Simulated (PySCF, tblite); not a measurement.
**C8H15B: geometry, infrared bands and NMR shifts**

Wanted: the infrared bands and NMR shifts of C8H15B (`C=C1C[C@H]1BCC(C)C`), by calculation.

The runs use tblite 0.8.0 and PySCF 2.14.0, with density-fitted response routines of our own; the level of theory stands in each step. All values are computed, except where a source is named. Atoms count from 0, in the outputs and in this text.

## (1) The starting structure

24 atoms, charge 0, multiplicity 1; geometry from: force field or distance geometry start.

Bonds of the start (Å): C0–C1 1.35, C1–C2 1.48, C2–C3 1.50, C3–B4 1.59, B4–C5 1.59, C5–C6 1.51, C6–C7 1.50, C6–C8 1.51, C3–C1 1.49, C0–H9 1.06, C0–H10 1.08, C2–H11 1.11, C2–H12 1.10, C3–H13 1.10, B4–H14 1.20, C5–H15 1.12, C5–H16 1.10, C6–H17 1.10, C7–H18 1.12, C7–H19 1.11, C7–H20 1.10, C8–H21 1.10, C8–H22 1.12, C8–H23 1.12.

## (2) Relaxing the molecule with GFN2-xTB

Job settings and geometry (Å):

```
{"job": {"kind": "relax", "xc": "GFN2-xTB", "basis": "xTB"}, "charge": 0, "multiplicity": 1}
C      3.948800    -1.363400    -0.020500
C      2.962900    -0.585800    -0.505600
C      2.181900    -0.277400    -1.728000
C      1.913000     0.463200    -0.450400
B      0.666500     0.085900     0.469200
C     -0.735700    -0.183700    -0.221800
C     -1.826600     0.697200     0.343700
C     -3.089600     0.332200    -0.388400
C     -2.024900     0.470900     1.826000
H      4.393200    -2.056400    -0.689500
H      4.201200    -1.233300     1.021700
H      1.434200    -1.026300    -2.070500
H      2.709400     0.287300    -2.511500
H      2.255600     1.508600    -0.379600
H      0.717500     0.407100     1.620500
H     -1.072500    -1.247300    -0.105900
H     -0.658200     0.051700    -1.298400
H     -1.554800     1.748500     0.160600
H     -3.527400    -0.557600     0.133600
H     -2.776700     0.000200    -1.398700
H     -3.776600     1.195100    -0.408700
H     -2.353900    -0.563600     2.008200
H     -1.128200     0.754900     2.434300
H     -2.871100     1.111700     2.167500
```

The run is started by

```sh
> OMP_NUM_THREADS=1 python probes_run.py task.json out
```

One launch serves the whole session: the jobs run in the order shown.

Log:

```text
step      E/eV     max force
  0    -705.08216    3.135
  1    -705.29846    2.825
  2    -705.41706    0.770
  3    -705.46802    0.464
  4    -705.50912    0.321
  5    -705.52407    0.349
  6    -705.55548    0.376
  7    -705.57628    0.281
  8    -705.59260    0.243
  9    -705.60423    0.221
 10    -705.61720    0.236
 11    -705.62931    0.212
 12    -705.63856    0.191
 13    -705.64464    0.199
 14    -705.64956    0.172
 15    -705.65380    0.137
 16    -705.65688    0.127
 17    -705.65906    0.101
 18    -705.66097    0.105
 19    -705.66301    0.116
 20    -705.66543    0.130
 21    -705.66856    0.134
 22    -705.67280    0.169
 23    -705.67809    0.171
 24    -705.68352    0.145
 25    -705.68814    0.167
 26    -705.69189    0.138
 27    -705.69538    0.142
 28    -705.69876    0.115
 29    -705.70165    0.108
 30    -705.70394    0.117
 31    -705.70593    0.106
 32    -705.70795    0.099
 33    -705.71022    0.103
 34    -705.71290    0.114
 35    -705.71571    0.133
 36    -705.71772    0.159
 37    -705.71986    0.104
 38    -705.72149    0.081
 39    -705.72340    0.120
 40    -705.72470    0.125
 41    -705.72647    0.087
 42    -705.72754    0.077
 43    -705.72842    0.065
 44    -705.72920    0.091
 45    -705.73011    0.090
 46    -705.73113    0.085
 47    -705.73227    0.073
 48    -705.73358    0.075
 49    -705.73522    0.089
 50    -705.73719    0.126
 51    -705.73930    0.138
 52    -705.74108    0.119
 53    -705.74275    0.120
 54    -705.74454    0.097
 55    -705.74828    0.112
 56    -705.75021    0.111
 57    -705.75304    0.117
 58    -705.75509    0.097
 59    -705.75760    0.103
 60    -705.75995    0.133
 61    -705.76232    0.121
 62    -705.76466    0.129
 63    -705.76715    0.113
 64    -705.76944    0.101
 65    -705.77102    0.080
 66    -705.77197    0.117
 67    -705.77309    0.078
 68    -705.77423    0.076
 69    -705.77515    0.070
 70    -705.77664    0.102
 71    -705.77846    0.122
 72    -705.78081    0.140
 73    -705.78308    0.103
 74    -705.78505    0.081
 75    -705.78681    0.106
 76    -705.78855    0.108
 77    -705.79001    0.082
 78    -705.79115    0.056
 79    -705.79221    0.061
 80    -705.79338    0.072
 81    -705.79467    0.078
 82    -705.79579    0.081
 83    -705.79670    0.080
 84    -705.79755    0.072
 85    -705.79887    0.070
 86    -705.80015    0.080
 87    -705.80174    0.092
 88    -705.80340    0.086
 89    -705.80512    0.077
 90    -705.80680    0.077
 91    -705.80831    0.080
 92    -705.80987    0.142
 93    -705.81155    0.087
 94    -705.81400    0.093
 95    -705.81525    0.076
 96    -705.81647    0.068
 97    -705.81756    0.090
 98    -705.81881    0.073
 99    -705.82004    0.068
100    -705.82108    0.070
101    -705.82199    0.067
102    -705.82315    0.096
103    -705.82431    0.088
104    -705.82555    0.136
105    -705.82649    0.067
106    -705.82715    0.050
107    -705.82771    0.060
108    -705.82843    0.073
109    -705.82923    0.066
110    -705.82997    0.062
111    -705.83087    0.068
112    -705.83186    0.078
113    -705.83274    0.064
114    -705.83343    0.052
115    -705.83400    0.050
116    -705.83462    0.053
117    -705.83538    0.067
118    -705.83635    0.074
119    -705.83752    0.084
120    -705.83876    0.082
121    -705.84007    0.075
122    -705.84154    0.069
123    -705.84345    0.084
124    -705.84544    0.097
125    -705.84759    0.102
126    -705.84954    0.112
127    -705.85183    0.117
128    -705.85462    0.127
129    -705.85818    0.105
130    -705.86086    0.134
131    -705.86297    0.099
132    -705.86428    0.083
133    -705.86532    0.145
134    -705.86616    0.092
135    -705.86703    0.070
136    -705.86813    0.061
137    -705.86872    0.050
138    -705.86949    0.041
139    -705.86997    0.041
140    -705.87049    0.053
141    -705.87100    0.055
142    -705.87150    0.043
143    -705.87187    0.039
144    -705.87216    0.037
145    -705.87243    0.035
146    -705.87273    0.031
147    -705.87307    0.039
148    -705.87333    0.030
149    -705.87349    0.026
150    -705.87365    0.026
151    -705.87383    0.026
152    -705.87403    0.027
153    -705.87422    0.028
154    -705.87440    0.030
155    -705.87460    0.031
156    -705.87481    0.035
157    -705.87505    0.036
158    -705.87530    0.043
159    -705.87553    0.031
160    -705.87576    0.044
161    -705.87597    0.034
162    -705.87617    0.039
163    -705.87635    0.034
164    -705.87653    0.030
165    -705.87673    0.035
166    -705.87695    0.032
167    -705.87720    0.036
168    -705.87745    0.032
169    -705.87769    0.036
170    -705.87791    0.034
171    -705.87811    0.027
172    -705.87829    0.026
173    -705.87845    0.026
174    -705.87861    0.028
175    -705.87876    0.026
176    -705.87891    0.028
177    -705.87906    0.028
178    -705.87923    0.025
179    -705.87946    0.026
180    -705.87974    0.026
181    -705.88002    0.035
182    -705.88023    0.034
183    -705.88037    0.022
184    -705.88047    0.020
185    -705.88058    0.025
186    -705.88071    0.032
187    -705.88086    0.028
188    -705.88102    0.025
189    -705.88119    0.029
190    -705.88141    0.036
191    -705.88173    0.049
192    -705.88222    0.059
193    -705.88295    0.061
194    -705.88398    0.075
195    -705.88529    0.068
196    -705.88647    0.082
197    -705.88716    0.114
198    -705.88829    0.068
199    -705.88886    0.062
200    -705.88959    0.059
201    -705.89032    0.057
202    -705.89097    0.109
203    -705.89169    0.099
204    -705.89240    0.060
205    -705.89309    0.059
206    -705.89369    0.048
207    -705.89483    0.057
208    -705.89553    0.061
209    -705.89636    0.089
210    -705.89696    0.071
211    -705.89735    0.077
212    -705.89793    0.047
213    -705.89837    0.040
214    -705.89891    0.045
215    -705.89957    0.045
216    -705.90013    0.059
217    -705.90080    0.060
218    -705.90128    0.048
219    -705.90183    0.062
220    -705.90246    0.066
221    -705.90306    0.071
222    -705.90380    0.045
223    -705.90425    0.053
224    -705.90422    0.078
225    -705.90463    0.047
226    -705.90477    0.025
227    -705.90491    0.023
228    -705.90515    0.032
229    -705.90529    0.036
230    -705.90551    0.028
231    -705.90568    0.028
232    -705.90583    0.031
233    -705.90600    0.025
234    -705.90618    0.028
235    -705.90638    0.024
236    -705.90658    0.031
237    -705.90674    0.030
238    -705.90690    0.031
239    -705.90701    0.020
240    -705.90714    0.020
241    -705.90721    0.023
242    -705.90732    0.022
243    -705.90740    0.021
244    -705.90748    0.020
245    -705.90753    0.016
246    -705.90759    0.019
247    -705.90764    0.017
248    -705.90770    0.016
249    -705.90776    0.012
250    -705.90780    0.016
251    -705.90785    0.016
252    -705.90789    0.018
253    -705.90792    0.012
254    -705.90794    0.012
255    -705.90796    0.010
256    -705.90799    0.010
257    -705.90801    0.009
```

Relaxation path: (not every step is listed)

| step | energy from step 0 (eV) | largest force (eV/Å) |
| --- | --- | --- |
| 0 | 0.0000 | 3.1348 |
| 1 | -0.2163 | 2.8250 |
| 2 | -0.3349 | 0.7703 |
| 3 | -0.3859 | 0.4643 |
| 4 | -0.4270 | 0.3210 |
| 5 | -0.4419 | 0.3485 |
| 6 | -0.4733 | 0.3757 |
| 7 | -0.4941 | 0.2809 |
| 8 | -0.5104 | 0.2431 |
| 32 | -0.6258 | 0.0988 |
| 56 | -0.6680 | 0.1108 |
| 80 | -0.7112 | 0.0720 |
| 104 | -0.7434 | 0.1365 |
| 128 | -0.7725 | 0.1267 |
| 152 | -0.7919 | 0.0270 |
| 176 | -0.7967 | 0.0279 |
| 200 | -0.8074 | 0.0586 |
| 224 | -0.8221 | 0.0784 |
| 248 | -0.8255 | 0.0163 |
| 252 | -0.8257 | 0.0176 |
| 253 | -0.8258 | 0.0116 |
| 254 | -0.8258 | 0.0119 |
| 255 | -0.8258 | 0.0104 |
| 256 | -0.8258 | 0.0096 |
| 257 | -0.8258 | 0.0092 |

Distances of close pairs at the start and the end, largest changes first:

```csv
bond,before (Å),after (Å),change (Å)
C3–B4,1.594,1.544,-0.051
C2–C3,1.501,1.542,+0.041
C0–C1,1.346,1.306,-0.040
C1–C2,1.483,1.448,-0.035
C8–H22,1.120,1.088,-0.032
C7–H18,1.121,1.089,-0.032
C2–H11,1.112,1.081,-0.032
C5–H15,1.122,1.093,-0.029
```

The end geometry stands in the next job.

## (3) Infrared spectrum with GFN2-xTB

Job settings and geometry (Å):

```
{"job": {"kind": "ir", "xc": "GFN2-xTB", "basis": "xTB"}, "charge": 0, "multiplicity": 1}
C      2.378993    -1.648513     0.616677
C      2.337047    -0.653788    -0.228962
C      2.439169    -0.147336    -1.581317
C      2.104656     0.802371    -0.413113
B      0.680907     1.359751    -0.199948
C     -0.599649     0.564412    -0.674485
C     -1.738892     0.552230     0.356866
C     -2.984499    -0.125806    -0.209530
C     -1.276233    -0.163548     1.623383
H      2.606566    -2.652593     0.294554
H      2.194550    -1.508358     1.669461
H      1.653536    -0.369510    -2.289240
H      3.416577    -0.050397    -2.033345
H      2.942971     1.420571    -0.102309
H      0.546074     2.395429     0.336906
H     -0.383432    -0.470748    -0.949534
H     -0.976700     1.051498    -1.581084
H     -1.990864     1.586733     0.614127
H     -2.762686    -1.153024    -0.493502
H     -3.346143     0.402999    -1.088954
H     -3.781565    -0.142126     0.531102
H     -1.010087    -1.194640     1.397885
H     -0.399805     0.331584     2.035952
H     -2.062226    -0.167425     2.375966
```

Log:

```text
mode    cm-1     km/mol
  1      26.4      0.15
  2      45.5      0.04
  3      95.7      0.11
  4     110.4      0.14
  5     185.6      0.07
  6     209.5      0.01
  7     218.0      0.44
  8     246.9      0.15
  9     326.9      0.70
 10     347.2      0.25
 11     374.5      0.21
 12     384.2      0.93
 13     436.7      0.68
 14     477.0      1.28
 15     641.0     12.51
 16     666.6      1.84
 17     769.4      6.56
 18     822.5     88.61
 19     837.8      1.54
 20     872.7     12.16
 21     875.7     21.85
 22     920.3     14.91
 23     945.4     16.26
 24     948.4      1.27
 25     976.3      8.56
 26     981.2      7.92
 27     985.5      4.79
 28    1005.2      1.54
 29    1040.0      3.48
 30    1063.2     14.65
 31    1080.0     65.73
 32    1086.4     51.35
 33    1127.9     12.67
 34    1150.7      2.59
 35    1184.7     12.92
 36    1202.9     84.85
 37    1213.1     56.72
 38    1276.8     12.99
 39    1291.8     61.36
 40    1332.4      6.64
 41    1349.5     46.28
 42    1408.2      3.53
 43    1414.4      1.77
 44    1420.9      0.91
 45    1439.9      3.67
 46    1472.1      1.68
 47    1497.7      0.47
 48    1500.7      0.85
 49    1508.5      2.67
 50    1510.2      2.53
 51    1888.6     60.85
 52    2607.3    162.21
 53    2925.8     22.66
 54    2932.6     63.69
 55    2972.6     41.18
 56    3002.5     53.38
 57    3019.8      2.67
 58    3022.1      8.04
 59    3025.0    114.69
 60    3028.9     79.08
 61    3032.8     46.01
 62    3033.5     24.03
 63    3065.9     32.27
 64    3073.7     24.82
 65    3078.2     25.22
 66    3097.2     34.49
```

Which atoms move in the most intense modes:

```csv
cm⁻¹,km/mol,atoms
822,88.6,"B4 20 %, H14 18 %, C5 17 %, C3 13 %"
1080,65.7,"H13 31 %, C2 13 %, C1 13 %, C3 11 %"
1203,84.8,"B4 30 %, H13 21 %"
1292,61.4,"C3 24 %, H13 15 %, H17 12 %, H15 10 %"
2607,162.2,H14 92 %
2933,63.7,"H17 69 %, H16 24 %"
3025,114.7,"H18 30 %, H21 29 %, H23 21 %"
3029,79.1,"H19 31 %, H23 27 %, H21 12 %, H22 11 %"
```

## (4) Nuclear shieldings: PBE0/pcSseg-1

The job, as its differences from that of step 3:

```diff
@@ -1,2 +1,2 @@
-{"job": {"kind": "ir", "xc": "GFN2-xTB", "basis": "xTB"}, "charge": 0, "multiplicity": 1}
+{"job": {"kind": "nmr", "xc": "PBE0", "basis": "pcSseg-1"}, "charge": 0, "multiplicity": 1}
 C      2.378993    -1.648513     0.616677
```

With the program's defaults for keys left out, this is: GIAO PBE0/pcSseg-1 NMR shielding, non-relativistic, gas phase.

Log:

```text
coarse grid: 19080 points
cycle   1  E = -338.0705374334  dE =  1.006e+00  |g| = 5.020e-01  |ddm| = 4.237e+00
cycle   2  E = -338.0648993820  dE =  5.638e-03  |g| = 5.383e-01  |ddm| = 9.882e-01
cycle   3  E = -338.1417039376  dE = -7.680e-02  |g| = 4.693e-02  |ddm| = 5.476e-01
cycle   4  E = -338.1421242750  dE = -4.203e-04  |g| = 2.274e-02  |ddm| = 6.850e-02
cycle   5  E = -338.1422455216  dE = -1.212e-04  |g| = 5.238e-03  |ddm| = 2.292e-02
cycle   6  E = -338.1422517778  dE = -6.256e-06  |g| = 9.495e-04  |ddm| = 5.955e-03
final grid: 181456 points
cycle   7  E = -338.1962902957  dE = -7.204e-05  |g| = 1.004e-02  |ddm| = 4.744e-02
cycle   8  E = -338.1962833414  dE =  6.954e-06  |g| = 1.141e-02  |ddm| = 1.937e-02
cycle   9  E = -338.1963169775  dE = -3.364e-05  |g| = 1.018e-03  |ddm| = 1.057e-02
cycle  10  E = -338.1963171954  dE = -2.179e-07  |g| = 3.767e-04  |ddm| = 1.084e-03
cycle  11  E = -338.1963172269  dE = -3.143e-08  |g| = 1.311e-04  |ddm| = 3.703e-04
cycle  12  E = -338.1963172312  dE = -4.321e-09  |g| = 3.112e-05  |ddm| = 1.470e-04
cycle  13  E = -338.1963172314  dE = -2.229e-10  |g| = 5.534e-06  |ddm| = 3.228e-05
converged SCF energy = -338.1963172314

GIAO shielding tensors (ppm)
atom      isotropic    diamagn.    paramagn.     s11        s22        s33       span
  0 C       78.996     256.596    -177.600    -18.243     87.933    167.298    185.541
  1 C       39.560     262.579    -223.018    -49.715    -10.655    179.051    228.765
  2 C      171.398     255.850     -84.452    153.229    164.241    196.725     43.496
  3 C      163.926     252.343     -88.417    111.415    167.969    212.394    100.979
  4 B       14.786     190.977    -176.190    -53.940    -20.254    118.552    172.492
  5 C      150.000     254.618    -104.618    121.549    147.186    181.266     59.717
  6 C      154.707     247.054     -92.347    146.666    157.270    160.184     13.518
  7 C      158.183     246.946     -88.763    140.001    147.552    186.994     46.993
  8 C      158.385     251.277     -92.892    141.990    150.841    182.326     40.336
  9 H       25.909      28.971      -3.062     23.434     24.523     29.769      6.336
 10 H       26.138      32.974      -6.836     23.226     25.142     30.046      6.820
 11 H       30.109      32.914      -2.805     24.304     29.059     36.965     12.660
 12 H       29.974      29.540       0.435     24.688     26.099     39.136     14.448
 13 H       29.724      30.954      -1.230     23.988     26.783     38.401     14.412
 14 H       23.856      31.869      -8.013     18.055     25.936     27.576      9.520
 15 H       30.844      36.840      -5.996     27.386     28.970     36.176      8.790
 16 H       31.018      33.536      -2.518     25.764     30.800     36.489     10.725
 17 H       29.589      33.010      -3.421     26.369     27.394     35.003      8.634
 18 H       31.040      30.825       0.215     27.612     29.958     35.549      7.937
 19 H       30.528      29.794       0.733     26.559     27.964     37.060     10.501
 20 H       30.620      29.199       1.422     26.331     27.959     37.571     11.240
 21 H       31.172      34.061      -2.889     27.919     30.508     35.090      7.171
 22 H       31.282      33.907      -2.625     27.253     30.226     36.367      9.114
 23 H       30.717      31.490      -0.772     26.359     28.185     37.607     11.248
```

Wall time 46 s (1 thread of Arm Neoverse V1, shared host); peak memory 0.99 GiB.

The references, computed at this level on geometries of the same kind, shield at (ppm): ¹H TMS 31.72, ¹³C TMS 186.9, ¹¹B BF3·OEt2 100.1. Their shielding less the atom's gives the shift. The references are single molecules in the gas phase. Atoms listed in one row are averaged.

| atoms | environment | σ (ppm) | δ (ppm) | δ scaled to CDCl3 |
| --- | --- | --- | --- | --- |
| C1 | fully substituted alkene carbon | 39.6 | 147.4 | 141.9 |
| C0 | terminal =CH2 carbon | 79.0 | 107.9 | 103.4 |
| C5 | sp3 CH2 bonded to B | 150.0 | 36.9 | 34.1 |
| C6 | sp3 CH | 154.7 | 32.2 | 29.5 |
| C7 | methyl carbon | 158.2 | 28.7 | 26.1 |
| C8 | methyl carbon | 158.4 | 28.5 | 25.9 |
| C3 | three-membered-ring carbon | 163.9 | 23.0 | 20.5 |
| C2 | three-membered-ring carbon | 171.4 | 15.5 | 13.2 |
| H14 | hydrogen on a boron bonded to 2 C | 23.86 | 7.86 | – |
| H9 | hydrogen on a terminal =CH2 carbon | 25.91 | 5.81 | 5.58 |
| H10 | hydrogen on a terminal =CH2 carbon | 26.14 | 5.58 | 5.37 |
| H17 | hydrogen on an sp3 CH | 29.59 | 2.13 | 2.11 |
| H13 | hydrogen on a three-membered-ring carbon | 29.72 | 1.99 | 1.98 |
| H12 | hydrogen on a three-membered-ring carbon | 29.97 | 1.74 | 1.75 |
| H11 | hydrogen on a three-membered-ring carbon | 30.11 | 1.61 | 1.62 |
| H18, H19, H20 | hydrogen on a methyl carbon | 30.73 | 0.99 | 1.04 |
| H15 | hydrogen on an sp3 CH2 bonded to B | 30.84 | 0.87 | 0.93 |
| H16 | hydrogen on an sp3 CH2 bonded to B | 31.02 | 0.70 | 0.76 |
| H21, H22, H23 | hydrogen on a methyl carbon | 31.06 | 0.66 | 0.73 |
| B4 | boron bonded to 2 C, H | 14.8 | 85.3 | – |

The scaled column applies a straight-line fit of computed shieldings to shifts measured in CDCl3 (root-mean-square error 0.16 ppm for H, 1.9 ppm for C).

The run also stored atomic charges by several schemes (e):

```
atoms  Mulliken    IAO  Hirshfeld  ESP fit
   C0     -0.10  -0.34      -0.11    -0.59
   C1     -0.23   0.04       0.01     0.22
   C2     -0.14  -0.28      -0.08    -0.33
   C3     -0.44  -0.29      -0.11    -0.24
   B4      0.43   0.17       0.17     0.35
   C5     -0.40  -0.40      -0.14    -0.47
   C6     -0.38  -0.07      -0.01     0.52
   C7     -0.20  -0.42      -0.12    -0.61
   C8     -0.23  -0.41      -0.12    -0.59
```

Mayer bond orders: C0–C1 2.06, C1–C2 0.97, C2–C3 0.94, C3–B4 0.97, B4–C5 0.98, C5–C6 1.01, C6–C7 1.04, C6–C8 1.03, C3–C1 0.86.

Ring of atoms C1, C2, C3: NICS(0) -31.2, NICS(1) -7.1, NICS(1)zz -22.4 ppm (means of both faces).

In rings of three or four atoms NICS is ruled by the nearby σ bonds, so it says little on aromaticity.

## (5) What came out

| quantity | value |
| --- | --- |
| strongest single infrared mode (GFN2-xTB) | 2607 cm⁻¹, 162 km/mol |
| zero-point energy (GFN2-xTB) | 130.2 kcal/mol |
| ¹³C shifts against TMS (PBE0/pcSseg-1) | 147.4, 107.9, 36.9, 32.2, 28.7, 28.5, 23.0, 15.5 ppm |
| ¹H shifts against TMS (PBE0/pcSseg-1, means over atoms taken as alike) | 7.86, 5.81, 5.58, 2.13, 1.99, 1.74, 1.61, 0.99, 0.87, 0.70, 0.66 ppm |
| ¹¹B shifts against BF3·OEt2 (PBE0/pcSseg-1) | 85.3 ppm |

In words: Relaxing lowered the energy by 0.826 eV in 257 steps; the close pair that moved most is C3–B4, from 1.594 to 1.544 Å. No mode is imaginary among the 66: a minimum at this level. The strongest single mode, at 2607 cm⁻¹, moves mainly H14. Unscaled tight-binding wavenumbers are off by several per cent, some by more. Its intensities can rank the bands wrongly. C1 (fully substituted alkene carbon) lies farthest downfield among carbon, at 147.4 ppm; the olefinic region. At PBE0/pcSseg-1: Shielding is most anisotropic at C1 (span 229 ppm, paramagnetic term -223 ppm).
